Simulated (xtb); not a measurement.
**C4H7Ga (SMILES C=C=C[CH2][GaH2]) at GFN0-xTB**

What is the energy change on altering one bond length of C4H7Ga at GFN0-xTB? 

The calculation is run with xtb 6.7.1.

11 further runs of the same task are left out: 11 set aside as unsound or not needed.

### Step 1. The molecule

C4H7Ga has 12 atoms, charge 0, and is taken as a singlet. As SMILES, `C=C=C[CH2][GaH2]`. Geometry: a GFN2-xTB relaxation, a rough one for these elements and not checked as a minimum. This is one conformer, not always the lowest.

Bond lengths: C1–C2 1.310 Å, C2–C3 1.297 Å, C3–C4 1.520 Å, C4–Ga5 2.042 Å, C1–H6 1.082 Å, C1–H7 1.082 Å, C3–H8 1.082 Å, C4–H9 1.098 Å, C4–H10 1.098 Å, Ga5–H11 1.569 Å, Ga5–H12 1.569 Å. Some angles: C1–C2–C3 171.5°, C2–C3–C4 116.7°, C3–C4–Ga5 98.9°, C2–C1–H6 121.3°, C2–C1–H7 121.4°, C2–C3–H8 123.1°, C4–C3–H8 120.2°, C3–C4–H9 109.0°, C3–C4–H10 109.1°, Ga5–C4–H9 116.5°.

### Step 2. Energy and gradient at GFN0-xTB

The input, coord:

```
$coord angs
    -1.4990700     0.9675600     0.7221700  C
    -0.9789300    -0.2202900     0.5374900  C
    -0.3154100    -1.3034800     0.2776900  C
     1.0186700    -1.1343700    -0.4304000  C
     1.0138400     0.8973800    -0.6298800  Ga
    -1.3611100     1.5041400     1.6515900  H
    -2.2192600     1.3810800     0.0282400  H
    -0.6732900    -2.2922200     0.5348000  H
     1.8123600    -1.5639700     0.1950500  H
     1.0069600    -1.7169000    -1.3610900  H
     0.4701500     1.6220400    -1.9112600  H
     1.7250900     1.8590100     0.3856000  H
$end
```

Run with:

```bash
xtb coord --gfn 0 --grad -c 0 > out.txt 2> xtb.err
```

Log:

```text
* xtb version 6.7.1
[...]
          :  # basis functions                  40          :
[...]
          :  # electrons                        26          :
[...]
 Zeroth order Hamiltonian       ...        0 min,  0.000 sec (  9.762%)
[...]
         ::                     SUMMARY                     ::
         :::::::::::::::::::::::::::::::::::::::::::::::::::::
         :: total energy             -13.521620813919 Eh    ::
         :: gradient norm              0.019234951116 Eh/a0 ::
         :: HOMO-LUMO gap              4.566237395305 eV    ::
         ::.................................................::
         :: H0 energy                -13.710663039628 Eh    ::
         :: repulsion energy           0.231206613515 Eh    ::
         :: electrostat energy        -0.038779598433 Eh    ::
         :: -> Gsolv                   0.000000000000 Eh    ::
         ::    -> Gsasa                0.000000000000 Eh    ::
         ::    -> Gshift               0.000000000000 Eh    ::
         :: dispersion energy         -0.003384789372 Eh    ::
         :: short-range corr.          0.000000000000 Eh    ::
         :: add. restraining           0.000000000000 Eh    ::
         :: total charge              -0.000000000000 e     ::
         :::::::::::::::::::::::::::::::::::::::::::::::::::::
[...]
        13        2.0000           -0.4211275             -11.4595 (HOMO)
        14                         -0.2533214              -6.8932 (LUMO)
[...]
     #   Z          covCN         q      C6AA      α(0)
     1   6 C        2.887    -0.367    40.699    10.426
     2   6 C        2.310    -0.054    32.034     9.172
     3   6 C        3.023    -0.117    32.575     9.333
     4   6 C        3.691    -0.286    29.689     7.887
     5  31 Ga       3.180     0.477   241.255    34.014
     6   1 H        0.925     0.129     1.544     1.943
     7   1 H        0.925     0.128     1.547     1.945
     8   1 H        0.925     0.086     1.921     2.167
     9   1 H        0.923     0.077     2.007     2.215
    10   1 H        0.923     0.077     2.013     2.219
    11   1 H        0.900    -0.075     4.764     3.415
    12   1 H        0.900    -0.075     4.778     3.420
[...]
     #   Z sym  total        # sym  WBO       # sym  WBO       # sym  WBO
 ---------------------------------------------------------------------------
     1   6 C    3.987 --     2 C    1.882     6 H    0.951     7 H    0.951
     2   6 C    3.943 --     3 C    1.948     1 C    1.882
     3   6 C    3.981 --     2 C    1.948     4 C    0.984     8 H    0.953
     4   6 C    3.729 --     3 C    0.984    10 H    0.951     9 H    0.951
                             5 Ga   0.717
     5  31 Ga   2.604 --    11 H    0.833    12 H    0.833     4 C    0.717
     6   1 H    0.991 --     1 C    0.951
     7   1 H    0.991 --     1 C    0.951
     8   1 H    0.994 --     3 C    0.953
     9   1 H    0.994 --     4 C    0.951
    10   1 H    0.993 --     4 C    0.951
    11   1 H    0.868 --     5 Ga   0.833
    12   1 H    0.869 --     5 Ga   0.833
[...]
          | TOTAL ENERGY              -13.521620813919 Eh   |
          | GRADIENT NORM               0.019234951116 Eh/α |
          | HOMO-LUMO GAP               4.566237395305 eV   |
           -------------------------------------------------
[...]
```

Standard error:

```text
normal termination of xtb
```

Run time: 0.025 s. Hardware: 1 thread of Intel Xeon 6975P-C (Granite Rapids), shared host.

### Step 3. The distorted shape, same level

The input, .CHRG:

```
0
```

The input, .UHF:

```
0
```

The input, in.coord:

```
$coord angs
    -1.5680460     0.6992870     0.2574890  C
    -1.0479060    -0.4885630     0.0728090  C
    -0.3843860    -1.5717530    -0.1869910  C
     0.9496940    -1.4026430    -0.8950810  C
     0.9448640     0.6291070    -1.0945610  Ga
    -1.3611100     1.5041400     1.6515900  H
    -2.2882360     1.1128070    -0.4364410  H
    -0.7422660    -2.5604930     0.0701190  H
     1.7433840    -1.8322430    -0.2696310  H
     0.9379840    -1.9851730    -1.8257710  H
     0.4011740     1.3537670    -2.3759410  H
     1.6561140     1.5907370    -0.0790810  H
$end
```

Run with:

```bash
xtb --grad --gfn 0 --json -- in.coord > xtb.out 2> xtb.err
```

Log, shortened:

```text
* xtb version 6.7.1
[...]
          :  # basis functions                  40          :
[...]
          :  # electrons                        26          :
[...]
 Zeroth order Hamiltonian       ...        0 min,  0.000 sec (  9.958%)
[...]
         ::                     SUMMARY                     ::
         :::::::::::::::::::::::::::::::::::::::::::::::::::::
         :: total energy             -13.463442143334 Eh    ::
         :: gradient norm              0.084175845969 Eh/a0 ::
         :: HOMO-LUMO gap              3.339897571290 eV    ::
         ::.................................................::
         :: H0 energy                -13.629667079381 Eh    ::
         :: repulsion energy           0.211265734824 Eh    ::
         :: electrostat energy        -0.041466657914 Eh    ::
         :: -> Gsolv                   0.000000000000 Eh    ::
         ::    -> Gsasa                0.000000000000 Eh    ::
         ::    -> Gshift               0.000000000000 Eh    ::
         :: dispersion energy         -0.003574140863 Eh    ::
         :: short-range corr.          0.000000000000 Eh    ::
         :: add. restraining           0.000000000000 Eh    ::
         :: total charge              -0.000000000000 e     ::
         :::::::::::::::::::::::::::::::::::::::::::::::::::::
[...]
        13        2.0000           -0.4212064             -11.4616 (HOMO)
        14                         -0.2984674              -8.1217 (LUMO)
[...]
          | TOTAL ENERGY              -13.463442143334 Eh   |
          | GRADIENT NORM               0.084175845969 Eh/α |
          | HOMO-LUMO GAP               3.339897571290 eV   |
           -------------------------------------------------
[...]
```

Standard error:

```text
normal termination of xtb
```

Run time: 0.021 s. Hardware: 1 thread of Intel Xeon 6975P-C (Granite Rapids), shared host.

### Step 4. What came out

Level: GFN0-xTB.

| quantity | value |
| --- | --- |
| first shape: total energy | -13.52162 Eh |
| first shape: dipole moment | 2.00 D |
| first shape: HOMO energy | -11.46 eV |
| first shape: LUMO energy | -6.89 eV |
| first shape: HOMO–LUMO gap | 4.57 eV |
| first shape: dispersion energy | -8.89 kJ/mol |
| first shape: largest force on an atom | 0.650 eV/Å |
| first shape: mean polarisability (D4 model) | 88.2 bohr³ |
| distorted shape: total energy | -13.46344 Eh |
| distorted shape: dipole moment | 2.97 D |
| distorted shape: HOMO energy | -11.46 eV |
| distorted shape: LUMO energy | -8.12 eV |
| distorted shape: HOMO–LUMO gap | 3.34 eV |
| distorted shape: dispersion energy | -9.38 kJ/mol |
| distorted shape: largest force on an atom | 3.419 eV/Å |
| distorted shape: mean polarisability (D4 model) | 90.4 bohr³ |
| energy change with the C1–H6 bond stretched from 1.082 to 1.623 Å | 1.583 eV |

In words: With the C1–H6 bond stretched from 1.082 to 1.623 Å the energy rises by 1.58 eV (37 kcal/mol). The first shape isn't relaxed at this level, so the change isn't measured from a minimum. The largest force (first shape) is 0.65 eV/Å: the shape isn't a stationary point for this species at this level.
